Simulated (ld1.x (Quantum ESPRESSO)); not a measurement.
**Pseudopotential generation for Ni: TM, PBEsol**

Do these settings give a usable potential? It is generated, then checked for transferability, scattering, ghosts and hardness.

Program: ld1.x (Quantum ESPRESSO) 7.5. Reference atom: PBEsol, scalar-relativistic, spherical and spin-unpolarised. All values are calculated.

**1. The design**

The settings as typed:

| Quantity | Value |
| --- | --- |
| element | nickel (Ni, Z = 28) |
| type | norm-conserving Troullier–Martins (Kleinman–Bylander form) |
| frozen core | [Ar] |
| valence charge | 10 |
| reference configuration | 3d8 4s2 4p0 |
| partial waves | 4s (bound): rc 1.70 bohr; 4p (bound, empty): rc 3.35 bohr; 3d (bound): rc 1.15 bohr |
| local potential | all-electron potential smoothed inside 2.85 bohr (lloc = -1) |
| core correction | a·sin(br)/r model core inside 0.60 bohr |

An earlier all-electron run gives the scale for the radii.

All-electron outer shells of the reference configuration (PBEsol, scalar-relativistic, ld1.x):

| shell | level (eV) | outermost node (bohr) | outermost maximum (bohr) |
| --- | --- | --- | --- |
| 3s | -110.78 | 0.30 | 0.64 |
| 3p | -71.25 | 0.27 | 0.65 |
| 3d | -8.90 | – | 0.63 |
| 4s | -5.66 | 0.92 | 2.24 |
| 4p | -1.19 | 1.00 | 3.14 |

**2. Generation**

Ni.in

```
 &input
   title='Ni', zed=28., rel=1, dft='PBESOL', iswitch=3,
   config='[Ar] 3d8 4s2 4p0',
   nld=3, rlderiv=3.65, eminld=-3.0, emaxld=5.0, deld=0.02
 /
 &inputp
   pseudotype=2, tm=.true., lloc=-1, rcloc=2.85,
   nlcc=.true., rcore=0.60,
   file_pseudopw='Ni.UPF', file_wfcaegen='ae.wfc', file_wfcncgen='nc.wfc', file_beta='beta', file_chi='chi'
 /
3
4S  1  0   2.00   0.00  1.70  1.70  0.0
4P  2  1   0.00   0.00  3.35  3.35  0.0
3D  3  2   8.00   0.00  1.15  1.15  0.0
 &test
   configts(1)='3d8 4s2 4p0'
 /
```

The run is started by

```sh
ld1.x < Ni.in > Ni.out
```

Output in Ni.out (without the banner and most projector matrices):

```text
     Program LD1 v.7.5
     --------------------------- All-electron run ----------------------------

     Ni
     scalar relativistic calculation

     atomic number is 28.00
     dft =PBESOL   lsd =0 sic =0 latt =0  beta=0.20 tr2=1.0E-14
     Exchange-correlation= PBESOL
                           (   1   4  10   8   0   0   0)
     mesh =1195 r(mesh) =  98.77016 a.u. xmin = -7.00 dx = 0.01250
     1 Ry =  13.60569312 eV, c = 137.03599908

     n l     nl                  e(Ry)          e(Ha)          e(eV)
     1 0     1S 1( 2.00)      -603.0081      -301.5041     -8204.3437
     2 0     2S 1( 2.00)       -72.0919       -36.0459      -980.8602
     2 1     2P 1( 6.00)       -62.0452       -31.0226      -844.1684
     3 0     3S 1( 2.00)        -8.1420        -4.0710      -110.7772
     3 1     3P 1( 6.00)        -5.2371        -2.6186       -71.2545
     3 2     3D 1( 8.00)        -0.6542        -0.3271        -8.9004
     4 0     4S 1( 2.00)        -0.4162        -0.2081        -5.6621
     4 1     4P 1( 0.00)        -0.0876        -0.0438        -1.1922

     final scf error:  5.1E-15 reached in  39 iterations

     Etot =   -3038.473244 Ry,   -1519.236622 Ha,  -41340.534517 eV

     Ekin =    3080.334450 Ry,    1540.167225 Ha,   41910.085242 eV
     Encl =   -7295.645835 Ry,   -3647.822917 Ha,  -99262.318363 eV
     Eh   =    1300.641018 Ry,     650.320509 Ha,   17696.122551 eV
     Exc  =    -123.802877 Ry,     -61.901438 Ha,   -1684.423945 eV

     normalization and overlap integrals

     s(1S/1S) =  1.000000  <r> =   0.0541  <r2> =    0.0039  r(max) =   0.0353
     s(2S/2S) =  1.000000  <r> =   0.2451  <r2> =    0.0709  r(max) =   0.2055
     s(2P/2P) =  1.000000  <r> =   0.2154  <r2> =    0.0570  r(max) =   0.1641
     s(3S/3S) =  1.000000  <r> =   0.7406  <r2> =    0.6339  r(max) =   0.6410
     s(3P/3P) =  1.000000  <r> =   0.7790  <r2> =    0.7171  r(max) =   0.6491
     s(3D/3D) =  1.000000  <r> =   1.0113  <r2> =    1.3894  r(max) =   0.6252
     s(4S/4S) =  1.000000  <r> =   2.7945  <r2> =    9.1358  r(max) =   2.2374
     s(4P/4P) =  1.000000  <r> =   4.3319  <r2> =   22.9842  r(max) =   3.1355

     ------------------------ End of All-electron run ------------------------

     --------------------- Generating NC pseudopotential ---------------------

      Generating local potential from pseudized AE potential:
      Matching radius rcloc =   2.8500

      Local pseudo, rcloc= 2.837 Estimated cut-off energy=     3.01 Ry

      Computing core charge for nlcc:

       r > 0.60 : true rho core
       r < 0.60 : rho core = a sin(br)/r    a=  22.41  b=   3.24

      Integrated core pseudo-charge :   9.12

      Wfc   4S  rcut= 1.721  Using Troullier-Martins method

      Wfc   4P  rcut= 3.380  Using Troullier-Martins method

      Wfc   3D  rcut= 1.153  Using Troullier-Martins method

     ------------------- End of pseudopotential generation -------------------

     [... the all-electron block is printed once more ...]


     Computing logarithmic derivative in   3.66587
     Computing logarithmic derivative in   3.66587
     Computing the partial wave expansion
     R is outside the sphere for l=    0 j= 0.00
     R is outside the sphere for l=    1 j= 0.00
     R is outside the sphere for l=    2 j= 0.00

     ---------------------- Testing the pseudopotential ----------------------

     Ni
     scalar relativistic calculation

     atomic number is 28.00   valence charge is 10.00
     dft =PBESOL   lsd =0 sic =0 latt =0  beta=0.20 tr2=1.0E-14
     mesh =1195 r(mesh) =  98.77016 xmin = -7.00 dx = 0.01250

     n l     nl             e AE (Ry)        e PS (Ry)    De AE-PS (Ry)
     3 2     3D   1( 8.00)       -0.65417       -0.65418        0.00001
     1 0     4S   1( 2.00)       -0.41616       -0.41616       -0.00000
     2 1     4P   1( 0.00)       -0.08762       -0.08762        0.00000

     eps = 2.6E-15  iter =  6

     Etot =   -3038.473244 Ry,   -1519.236622 Ha,  -41340.534517 eV
     Etotps =   -95.082653 Ry,     -47.541326 Ha,   -1293.665395 eV

     Ekin =     121.834434 Ry,      60.917217 Ha,    1657.641923 eV
     Encl =    -145.752840 Ry,     -72.876420 Ha,   -1983.068413 eV
     Ehrt =      73.148418 Ry,      36.574209 Ha,     995.234924 eV
     Ecxc =     -36.406988 Ry,     -18.203494 Ha,    -495.342301 eV
     (Ecc =     -17.729251 Ry,      -8.864626 Ha,    -241.218750 eV)
     Epseu=    -107.905677 Ry,     -53.952839 Ha,   -1468.131528 eV

     ---------------------- End of pseudopotential test ----------------------
```

It took 1.7 s on 1 thread of Neoverse-V2, shared host. This counts the later configuration tests of the new file too.

All-electron and pseudo partial waves u(r) = r·R(r), from the program's wave files:

```csv
r (bohr),4s AE,4s PS,4p AE,4p PS
0.168,0.1674,0.0299,0.0868,0.0040
0.335,-0.0794,0.0610,-0.0688,0.0159
0.503,-0.2674,0.0953,-0.1629,0.0355
0.670,-0.2342,0.1344,-0.1527,0.0618
0.838,-0.0851,0.1818,-0.0855,0.0943
1.005,0.0912,0.2409,0.0010,0.1316
1.172,0.2533,0.3150,0.0882,0.1727
1.340,0.3870,0.4021,0.1685,0.2163
1.508,0.4885,0.4897,0.2386,0.2607
1.675,0.5604,0.5604,0.2978,0.3040
1.842,0.6076,0.6076,0.3471,0.3450
2.010,0.6349,0.6349,0.3877,0.3824
2.178,0.6459,0.6459,0.4202,0.4149
2.345,0.6442,0.6442,0.4455,0.4415
2.512,0.6329,0.6329,0.4645,0.4621
2.680,0.6142,0.6142,0.4781,0.4770
2.848,0.5901,0.5901,0.4869,0.4866
3.015,0.5625,0.5625,0.4915,0.4915
3.182,0.5325,0.5325,0.4926,0.4926
3.350,0.5010,0.5010,0.4906,0.4906
3.518,0.4689,0.4689,0.4860,0.4860
3.685,0.4371,0.4371,0.4793,0.4793
3.852,0.4059,0.4059,0.4708,0.4708
4.020,0.3756,0.3756,0.4609,0.4609
4.188,0.3465,0.3465,0.4499,0.4499
4.355,0.3191,0.3191,0.4382,0.4382
```

**3. Testing the new file in other configurations**

Ni.test.in

```
 &input
   title='Ni', zed=28., rel=1, dft='PBESOL', iswitch=2,
   config='[Ar] 3d8 4s2 4p0'
 /
 &test
   file_pseudo='Ni.UPF', nconf=8,
   configts(1)='3d8 4s2 4p0',
   configts(2)='3d8 4s1 4p0',
   configts(3)='3d8 4s0 4p0',
   configts(4)='3d7 4s0 4p0',
   configts(5)='3d9 4s0 4p0',
   configts(6)='3d8 4s1.5 4p0',
   configts(7)='3d8 4s0 4p1',
   configts(8)='3d8.5 4s1.5 4p0'
 /
```

The run is started by

```sh
ld1.x < Ni.test.in > Ni.test.out
```

Ni.test.out, the pseudopotential blocks, each with the warnings that came before it:

```text
     ---------------------- Testing the pseudopotential ----------------------

     Ni
     scalar relativistic calculation

     atomic number is 28.00   valence charge is 10.00
     dft =PBESOL   lsd =0 sic =0 latt =0  beta=0.20 tr2=1.0E-14
     mesh =1195 r(mesh) =  98.77016 xmin = -7.00 dx = 0.01250

     n l     nl             e AE (Ry)        e PS (Ry)    De AE-PS (Ry)
     3 2     3D   1( 8.00)       -0.65417       -0.65418        0.00001
     1 0     4S   1( 2.00)       -0.41616       -0.41616       -0.00000
     2 1     4P   1( 0.00)       -0.08762       -0.08762        0.00000

     eps = 5.5E-16  iter =  8

     Etot =   -3038.473244 Ry,   -1519.236622 Ha,  -41340.534517 eV
     Etotps =   -95.082653 Ry,     -47.541326 Ha,   -1293.665396 eV

     Ekin =     121.834435 Ry,      60.917217 Ha,    1657.641931 eV
     Encl =    -145.752840 Ry,     -72.876420 Ha,   -1983.068419 eV
     Ehrt =      73.148418 Ry,      36.574209 Ha,     995.234931 eV
     Ecxc =     -36.406988 Ry,     -18.203494 Ha,    -495.342302 eV
     (Ecc =     -17.729251 Ry,      -8.864626 Ha,    -241.218750 eV)
     Epseu=    -107.905678 Ry,     -53.952839 Ha,   -1468.131536 eV

     ---------------------- End of pseudopotential test ----------------------

     ---------------------- Testing the pseudopotential ----------------------

     Ni
     [...]
     n l     nl             e AE (Ry)        e PS (Ry)    De AE-PS (Ry)
     3 2     3D   1( 8.00)       -1.31961       -1.31558       -0.00403
     1 0     4S   1( 1.00)       -0.96845       -0.96995        0.00150
     2 1     4P   1( 0.00)       -0.55314       -0.55489        0.00175

     eps = 3.3E-16  iter =  9

     Etot =   -3037.787020 Ry,   -1518.893510 Ha,  -41331.197968 eV
     Etotps =   -94.395757 Ry,     -47.197878 Ha,   -1284.319698 eV
     dEtot_ae =       0.686224 Ry
     dEtot_ps =       0.686896 Ry,   Delta E=      -0.000672 Ry

     [...]
     ---------------------- End of pseudopotential test ----------------------

     Warning: n=3, l=2 expected 0 nodes, found 1
     ---------------------- Testing the pseudopotential ----------------------

     Ni
     [...]
     n l     nl             e AE (Ry)        e PS (Ry)    De AE-PS (Ry)
     3 2     3D   1( 8.00)       -2.08291       -2.07568       -0.00723  !
     1 0     4S   1( 0.00)       -1.57641       -1.58185        0.00545  !
     2 1     4P   1( 0.00)       -1.08772       -1.09611        0.00839  !

     eps = 2.4E-15  iter = 10

     Etot =   -3036.518386 Ry,   -1518.259193 Ha,  -41313.937317 eV
     Etotps =   -93.123794 Ry,     -46.561897 Ha,   -1267.013764 eV
     dEtot_ae =       1.954858 Ry
     dEtot_ps =       1.958859 Ry,   Delta E=      -0.004001 Ry

     [...]
     ---------------------- End of pseudopotential test ----------------------

     ---------------------- Testing the pseudopotential ----------------------

     Ni
     [...]
     n l     nl             e AE (Ry)        e PS (Ry)    De AE-PS (Ry)
     3 2     3D   1( 7.00)       -3.45662       -3.52655        0.06994  !
     1 0     4S   1( 0.00)       -2.43992       -2.45132        0.01140  !
     2 1     4P   1( 0.00)       -1.84973       -1.87355        0.02382  !

     eps = 9.3E-16  iter =  9

     Etot =   -3033.766837 Ry,   -1516.883419 Ha,  -41276.500594 eV
     Etotps =   -90.344516 Ry,     -45.172258 Ha,   -1229.199757 eV
     dEtot_ae =       4.706407 Ry
     dEtot_ps =       4.738137 Ry,   Delta E=      -0.031731 Ry

     [...]
     ---------------------- End of pseudopotential test ----------------------

     ---------------------- Testing the pseudopotential ----------------------

     Ni
     [...]
     n l     nl             e AE (Ry)        e PS (Ry)    De AE-PS (Ry)
     3 2     3D   1( 9.00)       -0.95142       -0.91952       -0.03190  !
     1 0     4S   1( 0.00)       -0.83906       -0.85136        0.01230  !
     2 1     4P   1( 0.00)       -0.46406       -0.47371        0.00965  !

     eps = 4.4E-15  iter =  9

     Etot =   -3038.012846 Ry,   -1519.006423 Ha,  -41334.270486 eV
     Etotps =   -94.594063 Ry,     -47.297031 Ha,   -1287.017791 eV
     dEtot_ae =       0.460398 Ry
     dEtot_ps =       0.488590 Ry,   Delta E=      -0.028192 Ry

     [...]
     ---------------------- End of pseudopotential test ----------------------

     ---------------------- Testing the pseudopotential ----------------------

     Ni
     [...]
     n l     nl             e AE (Ry)        e PS (Ry)    De AE-PS (Ry)
     3 2     3D   1( 8.00)       -0.97270       -0.97074       -0.00197
     1 0     4S   1( 1.50)       -0.68330       -0.68383        0.00053
     2 1     4P   1( 0.00)       -0.30815       -0.30864        0.00049

     eps = 8.9E-15  iter =  7

     Etot =   -3038.199279 Ry,   -1519.099640 Ha,  -41336.807037 eV
     Etotps =   -94.808544 Ry,     -47.404272 Ha,   -1289.935951 eV
     dEtot_ae =       0.273965 Ry
     dEtot_ps =       0.274109 Ry,   Delta E=      -0.000144 Ry

     [...]
     ---------------------- End of pseudopotential test ----------------------

     ---------------------- Testing the pseudopotential ----------------------

     Ni
     [...]
     n l     nl             e AE (Ry)        e PS (Ry)    De AE-PS (Ry)
     3 2     3D   1( 8.00)       -1.43640       -1.42895       -0.00745  !
     1 0     4S   1( 0.00)       -1.04082       -1.04093        0.00011
     2 1     4P   1( 1.00)       -0.61650       -0.61774        0.00124

     eps = 1.9E-15  iter =  9

     Etot =   -3037.367138 Ry,   -1518.683569 Ha,  -41325.485179 eV
     Etotps =   -93.976510 Ry,     -46.988255 Ha,   -1278.615557 eV
     dEtot_ae =       1.106106 Ry
     dEtot_ps =       1.106143 Ry,   Delta E=      -0.000037 Ry

     [...]
     ---------------------- End of pseudopotential test ----------------------

     ---------------------- Testing the pseudopotential ----------------------

     Ni
     [...]
     n l     nl             e AE (Ry)        e PS (Ry)    De AE-PS (Ry)
     3 2     3D   1( 8.50)       -0.48586       -0.46923       -0.01663  !
     1 0     4S   1( 1.50)       -0.37127       -0.37421        0.00294
     2 1     4P   1( 0.00)       -0.06830       -0.06960        0.00130

     eps = 3.1E-16  iter = 12

     Etot =   -3038.560536 Ry,   -1519.280268 Ha,  -41341.722182 eV
     Etotps =   -95.164657 Ry,     -47.582328 Ha,   -1294.781116 eV
     dEtot_ae =      -0.087292 Ry
     dEtot_ps =      -0.082004 Ry,   Delta E=      -0.005288 Ry

     [...]
     ---------------------- End of pseudopotential test ----------------------
```

The tests as a table, with energies relative to 3d8 4s2 4p0. A star marks tests that logged a warning. The frozen-core shift comes from a second all-electron run, not shown, with the core orbitals held at their reference shape; it is that run's ΔE less the relaxed one.

| valence configuration | charge | ΔE all-electron (eV) | error AE − PS (meV) | frozen-core shift (meV) |
| --- | --- | --- | --- | --- |
| 3d8 4s1 4p0 | +1 | 9.337 | -9.1 | +2.5 |
| 3d8 4s0 4p0 * | +2 | 26.597 | -54 | +11 |
| 3d7 4s0 4p0 | +3 | 64.034 | -432 | +208 |
| 3d9 4s0 4p0 | +1 | 6.264 | -384 | +104 |
| 3d8 4s1.5 4p0 | +0.5 | 3.727 | -2.0 | +0.7 |
| 3d8 4s0 4p1 | +1 | 15.049 | -0.5 | +4.9 |
| 3d8.5 4s1.5 4p0 | 0 | -1.188 | -72 | +21 |

**4. Scattering by logarithmic derivatives**

Taken from the files of the generation run. The phase is arctan(r·u′/u) with u = r·R, unwrapped, with energies in Ry. A pole is an energy at which the radial function vanishes at the test radius. The pseudo phase is shifted by a multiple of π to meet the all-electron one at the reference energy. Levels narrower than the energy grid can be missing from the poles. The last column is the largest difference on the grid between −1 and +1 Ry.

| channel | radius (bohr) | reference (Ry) | poles AE | poles PS | window around the reference with phases within 0.05 rad (Ry) | largest difference near zero (rad) |
| --- | --- | --- | --- | --- | --- | --- |
| s | 3.67 | -0.42 | -0.06, 3.37 | -0.06, 3.19 | below 1.3 | 0.004 |
| p | 3.67 | -0.09 | 0.60, 4.12 | 0.59, 3.52 | below 1.5 | 0.006 |
| d | 3.67 | -0.65 | -0.64, 1.78 | -0.64, 1.99 | below 0.3 | 0.182 |

Phases (rad) along the scan:

```csv
E (Ry),d AE,d PS,s AE,s PS
-3.00,1.417,1.417,1.401,1.401
-2.52,1.403,1.403,1.381,1.381
-2.04,1.386,1.386,1.353,1.353
-1.56,1.361,1.361,1.305,1.305
-1.08,1.319,1.320,1.192,1.192
-0.60,-1.760,-1.759,0.326,0.325
-0.12,-1.965,-1.959,-1.529,-1.529
0.36,-2.376,-2.323,-1.738,-1.739
0.84,-4.045,-3.889,-1.941,-1.946
1.32,-4.565,-4.512,-2.718,-2.774
1.80,-4.716,-4.674,-4.234,-4.268
2.28,-4.819,-4.764,-4.534,-4.550
2.76,-4.963,-4.849,-4.639,-4.654
3.24,-5.526,-4.988,-4.699,-4.718
3.72,-7.366,-5.525,-4.745,-4.779
4.20,-7.678,-7.286,-4.791,-4.875
4.68,-7.775,-7.642,-4.852,-5.454
```

**5. Plane-wave convergence, by spherical Bessel functions**

A separate test, outside the generator: the pseudo-atom's Hamiltonian at the reference potential is diagonalised in spherical Bessel functions j_l(qr) that vanish at 20 bohr, with q² up to the cutoff.

All-electron valence levels (Ry): 4s -0.4162, 4p -0.0876, 3d -0.6542. The lowest levels of each channel (Ry) by cutoff; the last column sums, over occupied levels, occupation times the distance from the level at 400 Ry. A positive value at high cutoff is not a bound level.

```csv
cutoff (Ry),s #1,p #1,d #1,f #1,Σ f·Δε (mRy)
8,-0.4088,-0.0876,0.0641,0.1135,5761.1
18,-0.4128,-0.0876,0.0641,0.1135,5752.9
35,-0.4156,-0.0876,0.0640,0.1135,5746.4
55,-0.4161,-0.0876,0.0634,0.1135,5740.7
90,-0.4161,-0.0876,-0.3078,0.1135,2770.8
140,-0.4162,-0.0876,-0.6421,0.1135,97.0
180,-0.4162,-0.0876,-0.6538,0.1135,3.4
230,-0.4162,-0.0876,-0.6539,0.1135,2.2
300,-0.4162,-0.0876,-0.6541,0.1135,0.7
400,-0.4162,-0.0876,-0.6542,0.1135,0.0
```

The sum stays within 10 mRy from 180 Ry and within 1 mRy from 300 Ry. The sum leaves out empty levels, which can need more. Ghost test: no level below the all-electron spectrum of its channel (s, p, d, f tested).

**6. Summary of results**

| quantity | value |
| --- | --- |
| cutoffs for 10 and 1 mRy, occupied levels | 180 Ry and 300 Ry |
| bound ghosts | none found |
| largest test error (AE − PS) | -432 meV, for 3d7 4s0 4p0 |
| largest phase difference near zero energy, channels read | 0.182 rad |

**Reading.** By total energies transferability is poor: the largest error is 432 meV on 64.0 eV, for 3d7 4s0 4p0. That test lies far up in energy; among those under 40 eV, nearer to bonding, the largest error is 384 meV. The potential is very hard: the looser tolerance needs 180 Ry. The slowest occupied level is 3d: taken alone it needs 180 Ry to come within 1 mRy, against 30 Ry for 4s. No bound ghost shows below the valence levels. Near zero energy the largest phase difference among the channels read is 0.18 rad, in the d channel.
